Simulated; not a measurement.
# AlClH2S2Te: geometry optimisation

Aim: relax AlClH2S2Te at this level.

Program: an electronic-structure code. Level of theory: RKS PBE0-D4/def2-SVP. These are calculated values, not measurements.

## Step 1: Where the work starts

SMILES `S[S][Al]([Cl])[TeH]`, 7 atoms, charge 0, spin multiplicity 1.

Atoms are counted from 1 here; the program's logs count them from 0.

Bond lengths: S1–S2 2.157 Å, S1–Al3 2.493 Å, S1–H6 1.374 Å, S2–Al3 2.237 Å, Al3–Cl4 2.120 Å, Al3–Te5 2.541 Å, Te5–H7 1.683 Å. Angles: S2–S1–Al3 57.0°, S2–S1–H6 100.0°, Al3–S1–H6 96.7°, S1–S2–Al3 69.1°, S1–Al3–S2 53.9°, S1–Al3–Cl4 108.9°, S1–Al3–Te5 113.3°, S2–Al3–Cl4 120.6°, S2–Al3–Te5 115.9°, Cl4–Al3–Te5 122.2°, Al3–Te5–H7 90.3°.

Coordinates:

```mol
AlClH2S2Te
  3D, bonds by distance, orders not assigned

  7  7  0  0  0  0  0  0  0  0999 V2000
   -1.0127   -0.3781    1.8059 S   0  0
    1.1247   -0.6543    1.9043 S   0  0
    0.4310   -0.5446   -0.2197 Al  0  0
   -0.0786   -2.3077   -1.2811 Cl  0  0
    0.7813    1.6841   -1.3887 Te  0  0
   -1.0777    0.9939    1.8446 H   0  0
   -0.1066    1.1388   -2.7108 H   0  0
  1  2  8  0
  1  3  8  0
  1  6  8  0
  2  3  8  0
  3  4  8  0
  3  5  8  0
  5  7  8  0
M  END
```

## Step 2: Relaxation

input.yaml reads:

```yaml
crystal:
  periodic: [false, false, false]
  atoms:
    - { symbol: S, position_ang: [-1.012705, -0.378085, 1.805868] }
    - { symbol: S, position_ang: [1.124732, -0.654286, 1.904266] }
    - { symbol: Al, position_ang: [0.430988, -0.54464, -0.219693] }
    - { symbol: Cl, position_ang: [-0.078642, -2.307724, -1.281118] }
    - { symbol: Te, position_ang: [0.7813, 1.684056, -1.388714] }
    - { symbol: H, position_ang: [-1.077712, 0.993878, 1.844586] }
    - { symbol: H, position_ang: [-0.10656, 1.138801, -2.710794] }
basis:
  gaussian: { orbitals: def2-SVP }
hamiltonian:
  xc: pbe0
  dispersion: d4
output:
  forces: true
relax:
  f_tol: 0.003
  max_steps: 120
```

On the command line:

```console
> dft run input.yaml --threads 1 --pin off --max-ram 2560MiB --backend cpu --events-out ev --progress --plain --runs-dir out
```

Standard output, cut to the lines that bear on the results:

```text
Warning: RAYON_NUM_THREADS=1 ignored (pool sized by the plan → 1); use --threads N
[...]
Functional definition: PBE0
[...]
1178 factors; integrals over basis functions are off by at most 2.3e-4 eV
[...]
mean field -48092.98287068 eV, -1767.3845219027 hartree, gradient 1.5e-5 eV, S^2 0.000000; 0 other end points of the search recorded, 0 dependent functions left out
[...]
reference -48092.98289679 eV, -1767.3845228623 hartree; 44, 44 occupied and 64, 64 virtual orbitals, 1178 factors
relax step   1: F+E_penalty+E_count = -48093.26757458 eV  Δ(F+E_penalty+E_count) = +0.000e0 eV  max|allowed force component| = 3.576e-1 eV/Å  Δτ_max = 0.0000 Å  (25 SCF iters, accepted)
[...]
relax step   7: F+E_penalty+E_count = -48093.28383346 eV  Δ(F+E_penalty+E_count) = -2.321e-5 eV  max|allowed force component| = 1.650e-3 eV/Å  Δτ_max = 0.0083 Å  (23 SCF iters, accepted)
[...]
relax step   8: F+E_penalty+E_count = -48093.28383711 eV  Δ(F+E_penalty+E_count) = -3.646e-6 eV  max|allowed force component| = 1.371e-3 eV/Å  Δτ_max = 0.0042 Å  (22 SCF iters, accepted)
1178 factors; integrals over basis functions are off by at most 2.3e-4 eV
[...]
mean field -48092.99688489 eV, -1767.3850369157 hartree, gradient 1.2e-5 eV, S^2 0.000000; 1 other end points of the search recorded, 0 dependent functions left out
[...]
reference -48092.99691092 eV, -1767.3850378721 hartree; 44, 44 occupied and 64, 64 virtual orbitals, 1178 factors
Total energy: -48093.28386314 eV, -1767.3955831716 hartree
Atom 0 at    -1.004217    -0.378694     1.794666 Å, force    -0.000451     0.000503     0.000095 eV/Å
Atom 1 at     1.110376    -0.646678     1.889999 Å, force    -0.000461     0.000393     0.000490 eV/Å
Atom 2 at     0.418276    -0.532581    -0.217001 Å, force     0.001371    -0.000123    -0.001257 eV/Å
Atom 3 at    -0.079158    -2.283853    -1.273373 Å, force    -0.000549     0.000445     0.000079 eV/Å
Atom 4 at     0.763591     1.673638    -1.392303 Å, force    -0.000364     0.000054    -0.000556 eV/Å
Atom 5 at    -1.066531     0.977248     1.869738 Å, force     0.000230    -0.000881     0.000348 eV/Å
Atom 6 at    -0.080938     1.122921    -2.717325 Å, force     0.000222    -0.000392     0.000801 eV/Å
Dipole moment:    -0.222730     0.352972     0.227887 e Å
```

It took 64 s on 1 thread of Arm Neoverse V1, shared host; peak memory 0.3 GiB.

Relaxation path:

```csv
step,energy from step 1 (eV),largest force component (eV/Å)
1,0.0000,0.3576
2,-0.0117,0.2342
3,-0.0159,0.0508
4,-0.0162,0.0107
5,-0.0162,0.0050
6,-0.0162,0.0044
7,-0.0163,0.0016
8,-0.0163,0.0014
```

Close pairs (by a distance rule), those that changed most:

```csv
bond,before (Å),after (Å),change (Å)
S1–Al3,2.493,2.469,-0.024
S1–S2,2.157,2.134,-0.024
Te5–H7,1.683,1.665,-0.018
Al3–Te5,2.541,2.523,-0.017
S2–Al3,2.237,2.221,-0.016
Al3–Cl4,2.120,2.105,-0.015
S1–H6,1.374,1.359,-0.015
```

## Step 3: Summary of results

| quantity | value |
| --- | --- |
| energy gained | 0.0163 eV |
| root mean square move | 0.024 Å |
| dipole moment | 2.28 D |

What this shows: Bond lengths: S1–S2 2.134 Å, S1–Al3 2.469 Å, S1–H6 1.359 Å, S2–Al3 2.221 Å, Al3–Cl4 2.105 Å, Al3–Te5 2.523 Å, Te5–H7 1.665 Å. Angles: S2–S1–Al3 57.1°, S2–S1–H6 99.7°, Al3–S1–H6 97.7°, S1–S2–Al3 69.0°, S1–Al3–S2 53.8°, S1–Al3–Cl4 108.9°, S1–Al3–Te5 113.8°, S2–Al3–Cl4 120.5°, S2–Al3–Te5 116.4°, Cl4–Al3–Te5 121.7°, Al3–Te5–H7 90.7°. No frequencies were computed here.
